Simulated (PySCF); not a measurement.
**GaH₅SSi: NMR shifts at several levels of theory**

How much do the NMR shifts of GaH₅SSi (`[SiH3][S][GaH2]`) depend on the level of theory, and what does each level cost?

Computed with PySCF 2.14.0, with density-fitted response routines of our own, on a single molecule in the gas phase. Atoms count from 0, in the outputs and in this text.

1 further run of the same task is left out (for a known fault of the program).

## Step 1: The starting structure

8 atoms, charge 0, multiplicity 1; geometry from: GFN2-xTB. The atoms were then displaced at random by about 0.01 Å, so the start is not that level's minimum.

Bonds of the start (Å): Si0–S1 2.20, S1–Ga2 2.22, Si0–H3 1.47, Si0–H4 1.44, Si0–H5 1.44, Ga2–H6 1.57, Ga2–H7 1.54.

## Step 2: Geometry optimisation at PBE0-D3(BJ)/def2-SVP

What the job is given:

```
{"job": {"xc": "PBE0", "basis": "def2-SVP", "d3": "d3bj", "grid": 1, "shake": 0.01, "kind": "geom"}, "charge": 0, "multiplicity": 1}
Si     1.442780    -0.286920     0.176480
S      0.051890     1.294360     0.821800
Ga    -1.755890     0.421880    -0.119050
H      1.367760    -0.384160    -1.290920
H      2.702790     0.242040     0.621000
H      1.031700    -1.513810     0.818040
H     -1.661270    -0.893540    -0.975210
H     -3.124620     1.101000     0.050870
```

Started as:

```
$ OMP_NUM_THREADS=1 python probes_run.py task.json out
```

This one command runs all jobs of the session in turn.

The program printed:

```text
step   0  E = -2614.59919668  max force = 0.025988
step   1  E = -2614.60449604  max force = 0.004737
step   2  E = -2614.60463386  max force = 0.001102
step   3  E = -2614.60464969  max force = 0.000675
step   4  E = -2614.60464749  max force = 0.000519
step   5  E = -2614.60464870  max force = 0.000243
optimisation converged
```

Wall time 17 s (1 thread of Arm Neoverse V2, shared host); peak memory 0.38 GiB.

The steps of the relaxation:

| step | energy from step 0 (eV) | largest force component (eV/Å) |
| --- | --- | --- |
| 0 | 0.0000 | 1.3364 |
| 1 | -0.1442 | 0.2436 |
| 2 | -0.1480 | 0.0567 |
| 3 | -0.1484 | 0.0347 |
| 4 | -0.1483 | 0.0267 |
| 5 | -0.1484 | 0.0125 |

Distances of close pairs at the start and the end, largest changes first:

| bond | before (Å) | after (Å) | change (Å) |
| --- | --- | --- | --- |
| Si0–H4 | 1.437 | 1.491 | +0.054 |
| Si0–S1 | 2.203 | 2.153 | -0.050 |
| Si0–H5 | 1.444 | 1.493 | +0.049 |
| Ga2–H7 | 1.537 | 1.560 | +0.023 |
| Si0–H3 | 1.473 | 1.493 | +0.021 |
| Ga2–H6 | 1.572 | 1.565 | -0.007 |
| S1–Ga2 | 2.217 | 2.210 | -0.007 |

The final coordinates are the input of the step that follows.

| at the end point | value |
| --- | --- |
| rotational constants (GHz, main isotopes) | 9.207, 1.882, 1.592 |
| dipole moment (D) | 1.25 |

## Step 3: NMR shieldings: PBE0/pcSseg-2

What the job is given:

```
{"job": {"kind": "nmr", "xc": "PBE0", "basis": "pcSseg-2", "pop": false}, "charge": 0, "multiplicity": 1}
Si     1.428061    -0.166123     0.182773
S     -0.078119     1.265113     0.746573
Ga    -1.856903     0.309312    -0.150934
H      1.476918    -0.354953    -1.297659
H      2.735539     0.377299     0.651343
H      1.186582    -1.491339     0.827114
H     -1.647796    -1.057871    -0.882953
H     -3.192188     1.096252     0.025321
```

Level: GIAO PBE0/pcSseg-2 NMR shielding, non-relativistic, gas phase.

The program printed:

```text
coarse grid: 32504 points
cycle   1  E = -2615.0553069247  dE = -6.051e-01  |g| = 1.132e+00  |ddm| = 2.103e+00
cycle   2  E = -2614.9435388346  dE =  1.118e-01  |g| = 1.566e+00  |ddm| = 9.177e-01
cycle   3  E = -2615.1386658226  dE = -1.951e-01  |g| = 1.031e-01  |ddm| = 6.145e-01
cycle   4  E = -2615.1399033726  dE = -1.238e-03  |g| = 3.352e-02  |ddm| = 9.996e-02
cycle   5  E = -2615.1402179644  dE = -3.146e-04  |g| = 5.713e-03  |ddm| = 3.853e-02
cycle   6  E = -2615.1402270633  dE = -9.099e-06  |g| = 1.547e-03  |ddm| = 6.601e-03
final grid: 63824 points
cycle   7  E = -2615.1401983829  dE =  1.284e-07  |g| = 1.728e-03  |ddm| = 3.000e-03
cycle   8  E = -2615.1401979249  dE =  4.579e-07  |g| = 2.175e-03  |ddm| = 3.444e-03
cycle   9  E = -2615.1401991011  dE = -1.176e-06  |g| = 1.977e-04  |ddm| = 1.987e-03
cycle  10  E = -2615.1401991076  dE = -6.499e-09  |g| = 4.112e-05  |ddm| = 1.468e-04
cycle  11  E = -2615.1401991078  dE = -2.087e-10  |g| = 6.180e-06  |ddm| = 2.432e-05
converged SCF energy = -2615.1401991078

GIAO shielding tensors (ppm)
atom      isotropic    diamagn.    paramagn.     s11        s22        s33       span
  0 Si     392.350     877.683    -485.333    364.400    366.313    446.336     81.937
  1 S      666.798    1058.025    -391.226    366.693    779.293    854.409    487.716
  2 Ga    1196.120    2639.216   -1443.096   1090.886   1145.701   1351.772    260.886
  3 H       26.394      28.847      -2.453     22.751     24.558     31.874      9.123
  4 H       26.338      27.929      -1.591     22.738     24.233     32.044      9.306
  5 H       26.384      28.738      -2.355     22.760     24.422     31.969      9.209
  6 H       24.907      28.727      -3.820     20.026     20.549     34.146     14.120
  7 H       25.033      27.835      -2.802     19.566     20.145     35.388     15.822
```

Run time: 16 s. Hardware: 1 thread of Arm Neoverse V2, shared host; peak memory 0.93 GiB.

The references, computed at this level on geometries of the same kind, shield at (ppm): 1H TMS 31.25, 29Si TMS 341.3, 33S CS2 503, 71Ga GaH4- 1718. Their shielding less the atom's gives the shift. The references are single molecules in the gas phase. Shifts against hydride references such as AlH4− lie on their own scale. Atoms listed in one row are averaged.

| atoms | environment | σ (ppm) | δ (ppm) |
| --- | --- | --- | --- |
| H6, H7 | hydrogen on a Ga bonded to S | 24.97 | 6.28 |
| H3, H4, H5 | hydrogen on a silicon bonded to S | 26.37 | 4.87 |
| Si0 | silicon bonded to S, 3 H | 392.3 | -51.1 |
| S1 | sulfur bonded to Ga, Si | 667 | -164 |
| Ga2 | Ga bonded to S, 2 H | 1196 | 522 |

## Step 4: NMR shieldings: mPW1PW91/pcSseg-2

The job, as its differences from that of step 3:

```diff
@@ -1,2 +1,2 @@
-{"job": {"kind": "nmr", "xc": "PBE0", "basis": "pcSseg-2", "pop": false}, "charge": 0, "multiplicity": 1}
+{"job": {"kind": "nmr", "xc": "mPW1PW91", "basis": "pcSseg-2", "pop": false}, "charge": 0, "multiplicity": 1}
 Si     1.428061    -0.166123     0.182773
```

Level: GIAO mPW1PW91/pcSseg-2 NMR shielding, non-relativistic, gas phase.

The program printed:

```text
coarse grid: 32504 points
cycle   1  E = -2615.7686553545  dE = -6.044e-01  |g| = 1.115e+00  |ddm| = 2.099e+00
cycle   2  E = -2615.6577650751  dE =  1.109e-01  |g| = 1.548e+00  |ddm| = 9.222e-01
cycle   3  E = -2615.8507562971  dE = -1.930e-01  |g| = 1.016e-01  |ddm| = 6.163e-01
cycle   4  E = -2615.8519760418  dE = -1.220e-03  |g| = 3.299e-02  |ddm| = 9.925e-02
cycle   5  E = -2615.8522821644  dE = -3.061e-04  |g| = 5.460e-03  |ddm| = 3.771e-02
cycle   6  E = -2615.8522903136  dE = -8.149e-06  |g| = 1.558e-03  |ddm| = 6.392e-03
final grid: 63824 points
cycle   7  E = -2615.8522548203  dE =  1.260e-07  |g| = 1.747e-03  |ddm| = 3.045e-03
cycle   8  E = -2615.8522543497  dE =  4.706e-07  |g| = 2.203e-03  |ddm| = 3.480e-03
cycle   9  E = -2615.8522555492  dE = -1.199e-06  |g| = 2.055e-04  |ddm| = 2.011e-03
cycle  10  E = -2615.8522555559  dE = -6.752e-09  |g| = 4.232e-05  |ddm| = 1.476e-04
cycle  11  E = -2615.8522555562  dE = -2.224e-10  |g| = 6.172e-06  |ddm| = 2.540e-05
converged SCF energy = -2615.8522555562

GIAO shielding tensors (ppm)
atom      isotropic    diamagn.    paramagn.     s11        s22        s33       span
  0 Si     390.594     877.806    -487.212    362.954    364.591    444.236     81.283
  1 S      663.784    1058.283    -394.498    364.306    777.285    849.762    485.457
  2 Ga    1191.610    2639.671   -1448.062   1083.279   1143.348   1348.203    264.924
  3 H       26.471      28.937      -2.466     22.839     24.640     31.932      9.093
  4 H       26.421      27.993      -1.571     22.837     24.318     32.109      9.272
  5 H       26.460      28.826      -2.366     22.850     24.504     32.026      9.176
  6 H       24.966      28.812      -3.845     20.079     20.607     34.212     14.133
  7 H       25.089      27.872      -2.783     19.616     20.209     35.442     15.825
```

Wall time 17 s (1 thread of Arm Neoverse V2, shared host); peak memory 0.93 GiB.

This run: δ Si0 -50.6, S1 -164, Ga2 519, H6 6.27, H3 4.84 ppm (means over like atoms).

## Step 5: Nuclear shieldings: WP04/pcSseg-2

The job, as its differences from that of step 4:

```diff
@@ -1,2 +1,2 @@
-{"job": {"kind": "nmr", "xc": "mPW1PW91", "basis": "pcSseg-2", "pop": false}, "charge": 0, "multiplicity": 1}
+{"job": {"kind": "nmr", "xc": "WP04", "basis": "pcSseg-2", "pop": false}, "charge": 0, "multiplicity": 1}
 Si     1.428061    -0.166123     0.182773
```

Method: GIAO WP04/pcSseg-2 NMR shielding, non-relativistic, gas phase.

The program printed:

```text
coarse grid: 32504 points
cycle   1  E = -2633.5715118570  dE = -6.137e-01  |g| = 5.841e-01  |ddm| = 2.141e+00
cycle   2  E = -2633.4493815556  dE =  1.221e-01  |g| = 8.545e-01  |ddm| = 1.130e+00
cycle   3  E = -2633.6243734091  dE = -1.750e-01  |g| = 1.550e-01  |ddm| = 8.335e-01
cycle   4  E = -2633.6298094713  dE = -5.436e-03  |g| = 4.430e-02  |ddm| = 1.401e-01
cycle   5  E = -2633.6300281923  dE = -2.187e-04  |g| = 1.447e-02  |ddm| = 3.451e-02
cycle   6  E = -2633.6300735271  dE = -4.533e-05  |g| = 3.674e-03  |ddm| = 1.398e-02
cycle   7  E = -2633.6300754620  dE = -1.935e-06  |g| = 8.651e-04  |ddm| = 3.056e-03
final grid: 63824 points
cycle   8  E = -2633.6300352409  dE =  1.648e-08  |g| = 1.081e-03  |ddm| = 2.488e-03
cycle   9  E = -2633.6300349685  dE =  2.724e-07  |g| = 1.574e-03  |ddm| = 2.555e-03
cycle  10  E = -2633.6300355787  dE = -6.102e-07  |g| = 2.884e-04  |ddm| = 1.399e-03
cycle  11  E = -2633.6300355871  dE = -8.389e-09  |g| = 1.507e-05  |ddm| = 1.360e-04
cycle  12  E = -2633.6300355871  dE = -4.184e-11  |g| = 5.302e-06  |ddm| = 1.715e-05
converged SCF energy = -2633.6300355871

GIAO shielding tensors (ppm)
atom      isotropic    diamagn.    paramagn.     s11        s22        s33       span
  0 Si     373.244     879.927    -506.683    346.583    349.429    423.719     77.136
  1 S      632.337    1062.559    -430.222    374.644    745.980    776.388    401.744
  2 Ga    1215.021    2645.277   -1430.256   1105.015   1196.477   1343.572    238.558
  3 H       27.403      30.005      -2.602     23.934     25.608     32.667      8.733
  4 H       27.393      28.685      -1.293     23.987     25.313     32.878      8.891
  5 H       27.393      29.866      -2.473     23.949     25.478     32.751      8.802
  6 H       26.033      29.865      -3.833     21.061     21.697     35.340     14.279
  7 H       26.142      28.746      -2.605     20.752     21.262     36.411     15.659
```

Run time: 17 s. Hardware: 1 thread of Arm Neoverse V2, shared host; peak memory 0.93 GiB.

Key values: δ Si0 -45.2, S1 -164, Ga2 451, H6 5.52, H3 4.21 ppm (means over like atoms).

## Step 6: Nuclear shieldings: B97-2/pcSseg-2

The job, as its differences from that of step 5:

```diff
@@ -1,2 +1,2 @@
-{"job": {"kind": "nmr", "xc": "WP04", "basis": "pcSseg-2", "pop": false}, "charge": 0, "multiplicity": 1}
+{"job": {"kind": "nmr", "xc": "B97-2", "basis": "pcSseg-2", "pop": false}, "charge": 0, "multiplicity": 1}
 Si     1.428061    -0.166123     0.182773
```

Level: GIAO B97-2/pcSseg-2 NMR shielding, non-relativistic, gas phase.

The program printed:

```text
coarse grid: 32504 points
cycle   1  E = -2616.1297339512  dE = -6.121e-01  |g| = 9.700e-01  |ddm| = 2.105e+00
cycle   2  E = -2616.0291690757  dE =  1.006e-01  |g| = 1.360e+00  |ddm| = 9.056e-01
cycle   3  E = -2616.1965443637  dE = -1.674e-01  |g| = 1.103e-01  |ddm| = 6.206e-01
cycle   4  E = -2616.1981617237  dE = -1.617e-03  |g| = 3.306e-02  |ddm| = 1.088e-01
cycle   5  E = -2616.1984804744  dE = -3.188e-04  |g| = 5.548e-03  |ddm| = 3.844e-02
cycle   6  E = -2616.1984884522  dE = -7.978e-06  |g| = 1.620e-03  |ddm| = 6.366e-03
final grid: 63824 points
cycle   7  E = -2616.1984527392  dE =  1.106e-07  |g| = 1.780e-03  |ddm| = 3.121e-03
cycle   8  E = -2616.1984522000  dE =  5.393e-07  |g| = 2.311e-03  |ddm| = 3.536e-03
cycle   9  E = -2616.1984534803  dE = -1.280e-06  |g| = 2.370e-04  |ddm| = 2.070e-03
cycle  10  E = -2616.1984534897  dE = -9.371e-09  |g| = 4.423e-05  |ddm| = 1.762e-04
cycle  11  E = -2616.1984534900  dE = -2.960e-10  |g| = 7.154e-06  |ddm| = 3.120e-05
converged SCF energy = -2616.1984534900

GIAO shielding tensors (ppm)
atom      isotropic    diamagn.    paramagn.     s11        s22        s33       span
  0 Si     397.476     877.882    -480.406    370.590    372.109    449.729     79.140
  1 S      667.861    1058.640    -390.779    379.871    778.578    845.133    465.262
  2 Ga    1206.591    2640.353   -1433.762   1103.110   1163.441   1353.221    250.111
  3 H       26.594      29.087      -2.492     22.985     24.767     32.031      9.046
  4 H       26.548      28.104      -1.556     22.986     24.454     32.204      9.218
  5 H       26.584      28.973      -2.390     22.994     24.632     32.124      9.130
  6 H       25.108      28.935      -3.828     20.224     20.754     34.346     14.123
  7 H       25.230      28.000      -2.770     19.777     20.349     35.565     15.788
```

It took 17 s on 1 thread of Arm Neoverse V2, shared host; peak memory 0.93 GiB.

Key values: δ Si0 -49.9, S1 -161, Ga2 507, H6 6.19, H3 4.78 ppm (means over like atoms).

## Step 7: Shielding tensors: BHandHLYP/pcSseg-2

The job, as its differences from that of step 6:

```diff
@@ -1,2 +1,2 @@
-{"job": {"kind": "nmr", "xc": "B97-2", "basis": "pcSseg-2", "pop": false}, "charge": 0, "multiplicity": 1}
+{"job": {"kind": "nmr", "xc": "BHandHLYP", "basis": "pcSseg-2", "pop": false}, "charge": 0, "multiplicity": 1}
 Si     1.428061    -0.166123     0.182773
```

Level: GIAO BHandHLYP/pcSseg-2 NMR shielding, non-relativistic, gas phase.

The program printed:

```text
coarse grid: 32504 points
cycle   1  E = -2615.5584719044  dE = -6.555e-01  |g| = 9.146e-01  |ddm| = 2.060e+00
cycle   2  E = -2615.5400565706  dE =  1.842e-02  |g| = 1.056e+00  |ddm| = 7.107e-01
cycle   3  E = -2615.6242553568  dE = -8.420e-02  |g| = 6.623e-02  |ddm| = 3.738e-01
cycle   4  E = -2615.6245770244  dE = -3.217e-04  |g| = 1.976e-02  |ddm| = 4.526e-02
cycle   5  E = -2615.6246744618  dE = -9.744e-05  |g| = 4.141e-03  |ddm| = 2.051e-02
cycle   6  E = -2615.6246795882  dE = -5.126e-06  |g| = 1.065e-03  |ddm| = 5.369e-03
final grid: 63824 points
cycle   7  E = -2615.6246616529  dE = -1.484e-07  |g| = 9.551e-04  |ddm| = 1.537e-03
cycle   8  E = -2615.6246616622  dE = -9.351e-09  |g| = 1.047e-03  |ddm| = 9.247e-04
cycle   9  E = -2615.6246617543  dE = -9.205e-08  |g| = 8.807e-05  |ddm| = 4.162e-04
cycle  10  E = -2615.6246617554  dE = -1.064e-09  |g| = 2.146e-05  |ddm| = 7.159e-05
cycle  11  E = -2615.6246617555  dE = -1.774e-10  |g| = 8.853e-06  |ddm| = 3.228e-05
converged SCF energy = -2615.6246617555

GIAO shielding tensors (ppm)
atom      isotropic    diamagn.    paramagn.     s11        s22        s33       span
  0 Si     395.795     876.343    -480.549    370.017    371.860    445.507     75.490
  1 S      681.375    1058.500    -377.125    398.461    786.664    859.002    460.541
  2 Ga    1256.865    2639.012   -1382.146   1162.423   1212.272   1395.901    233.478
  3 H       26.829      29.064      -2.236     23.184     25.005     32.298      9.114
  4 H       26.760      28.120      -1.360     23.142     24.647     32.490      9.348
  5 H       26.816      28.951      -2.135     23.190     24.868     32.392      9.201
  6 H       25.441      28.912      -3.471     20.373     21.144     34.807     14.435
  7 H       25.551      28.028      -2.478     20.134     20.493     36.025     15.891
```

Wall time 18 s (1 thread of Arm Neoverse V2, shared host); peak memory 0.93 GiB.

Key values: δ Si0 -50.0, S1 -181, Ga2 489, H6 5.95, H3 4.65 ppm (means over like atoms).

## Step 8: Nuclear shieldings: CAM-B3LYP/pcSseg-2

The job, as its differences from that of step 7:

```diff
@@ -1,2 +1,2 @@
-{"job": {"kind": "nmr", "xc": "BHandHLYP", "basis": "pcSseg-2", "pop": false}, "charge": 0, "multiplicity": 1}
+{"job": {"kind": "nmr", "xc": "CAM-B3LYP", "basis": "pcSseg-2", "pop": false}, "charge": 0, "multiplicity": 1}
 Si     1.428061    -0.166123     0.182773
```

With the program's defaults for keys left out, this is: GIAO CAM-B3LYP/pcSseg-2 NMR shielding, non-relativistic, gas phase.

The program printed:

```text
coarse grid: 32504 points
cycle   1  E = -2615.7081069852  dE = -6.400e-01  |g| = 1.141e+00  |ddm| = 2.071e+00
cycle   2  E = -2615.6519065727  dE =  5.620e-02  |g| = 1.462e+00  |ddm| = 8.298e-01
cycle   3  E = -2615.7992486829  dE = -1.473e-01  |g| = 8.403e-02  |ddm| = 4.515e-01
cycle   4  E = -2615.7996938811  dE = -4.452e-04  |g| = 2.837e-02  |ddm| = 5.834e-02
cycle   5  E = -2615.7998840530  dE = -1.902e-04  |g| = 4.502e-03  |ddm| = 2.646e-02
cycle   6  E = -2615.7998898335  dE = -5.780e-06  |g| = 1.450e-03  |ddm| = 6.232e-03
final grid: 63824 points
cycle   7  E = -2615.7998633530  dE = -3.323e-07  |g| = 1.335e-03  |ddm| = 2.205e-03
cycle   8  E = -2615.7998633603  dE = -7.325e-09  |g| = 1.566e-03  |ddm| = 1.282e-03
cycle   9  E = -2615.7998635540  dE = -1.937e-07  |g| = 1.874e-04  |ddm| = 5.625e-04
cycle  10  E = -2615.7998635581  dE = -4.024e-09  |g| = 3.116e-05  |ddm| = 1.160e-04
cycle  11  E = -2615.7998635585  dE = -4.347e-10  |g| = 1.518e-05  |ddm| = 5.900e-05
converged SCF energy = -2615.7998635585

GIAO shielding tensors (ppm)
atom      isotropic    diamagn.    paramagn.     s11        s22        s33       span
  0 Si     381.575     877.194    -495.619    353.045    355.957    435.724     82.679
  1 S      650.340    1058.469    -408.129    339.509    766.711    844.800    505.291
  2 Ga    1152.590    2639.048   -1486.458   1029.149   1089.976   1338.645    309.495
  3 H       26.596      28.906      -2.310     22.995     24.796     31.997      9.001
  4 H       26.527      28.001      -1.474     22.949     24.467     32.165      9.216
  5 H       26.583      28.795      -2.212     23.000     24.660     32.090      9.090
  6 H       25.023      28.662      -3.639     20.156     20.700     34.214     14.058
  7 H       25.139      27.774      -2.635     19.721     20.249     35.448     15.727
```

Run time: 25 s. Hardware: 1 thread of Arm Neoverse V2, shared host; peak memory 1 GiB.

Key values: δ Si0 -52.6, S1 -156, Ga2 553, H6 6.26, H3 4.77 ppm (means over like atoms).

## Step 9: Shielding tensors: wB97X-D/pcSseg-2

The job, as its differences from that of step 8:

```diff
@@ -1,2 +1,2 @@
-{"job": {"kind": "nmr", "xc": "CAM-B3LYP", "basis": "pcSseg-2", "pop": false}, "charge": 0, "multiplicity": 1}
+{"job": {"kind": "nmr", "xc": "wB97X-D", "basis": "pcSseg-2", "pop": false}, "charge": 0, "multiplicity": 1}
 Si     1.428061    -0.166123     0.182773
```

Level: GIAO wB97X-D/pcSseg-2 NMR shielding, non-relativistic, gas phase.

The program printed:

```text
coarse grid: 32504 points
cycle   1  E = -2615.6362440002  dE = -6.683e-01  |g| = 1.080e+00  |ddm| = 2.060e+00
cycle   2  E = -2615.6071786284  dE =  2.907e-02  |g| = 1.316e+00  |ddm| = 7.842e-01
cycle   3  E = -2615.7237509156  dE = -1.166e-01  |g| = 8.921e-02  |ddm| = 3.901e-01
cycle   4  E = -2615.7243823836  dE = -6.315e-04  |g| = 3.143e-02  |ddm| = 6.932e-02
cycle   5  E = -2615.7246167832  dE = -2.344e-04  |g| = 4.850e-03  |ddm| = 2.927e-02
cycle   6  E = -2615.7246276349  dE = -1.085e-05  |g| = 1.470e-03  |ddm| = 9.293e-03
cycle   7  E = -2615.7246283465  dE = -7.116e-07  |g| = 3.688e-04  |ddm| = 2.343e-03
final grid: 63824 points
cycle   8  E = -2615.7245860407  dE = -1.423e-06  |g| = 5.896e-04  |ddm| = 2.904e-03
cycle   9  E = -2615.7245860579  dE = -1.717e-08  |g| = 5.410e-04  |ddm| = 4.708e-04
cycle  10  E = -2615.7245860745  dE = -1.658e-08  |g| = 1.349e-04  |ddm| = 1.628e-04
cycle  11  E = -2615.7245860761  dE = -1.634e-09  |g| = 2.307e-05  |ddm| = 7.072e-05
cycle  12  E = -2615.7245860763  dE = -1.755e-10  |g| = 6.837e-06  |ddm| = 3.293e-05
converged SCF energy = -2615.7245860763

GIAO shielding tensors (ppm)
atom      isotropic    diamagn.    paramagn.     s11        s22        s33       span
  0 Si     391.642     877.552    -485.910    364.318    366.834    443.775     79.457
  1 S      668.737    1058.471    -389.734    367.703    782.865    855.642    487.939
  2 Ga    1170.088    2639.510   -1469.422   1054.442   1105.312   1350.510    296.068
  3 H       26.581      29.008      -2.427     22.961     24.769     32.014      9.053
  4 H       26.521      27.991      -1.470     22.929     24.437     32.198      9.270
  5 H       26.570      28.886      -2.316     22.970     24.631     32.108      9.138
  6 H       25.068      28.834      -3.766     20.145     20.775     34.283     14.138
  7 H       25.186      27.843      -2.657     19.757     20.283     35.517     15.760
```

It took 24 s on 1 thread of Arm Neoverse V2, shared host; peak memory 1 GiB.

This run: δ Si0 -50.9, S1 -169, Ga2 542, H6 6.23, H3 4.80 ppm (means over like atoms).

[end of part 1 of 2]
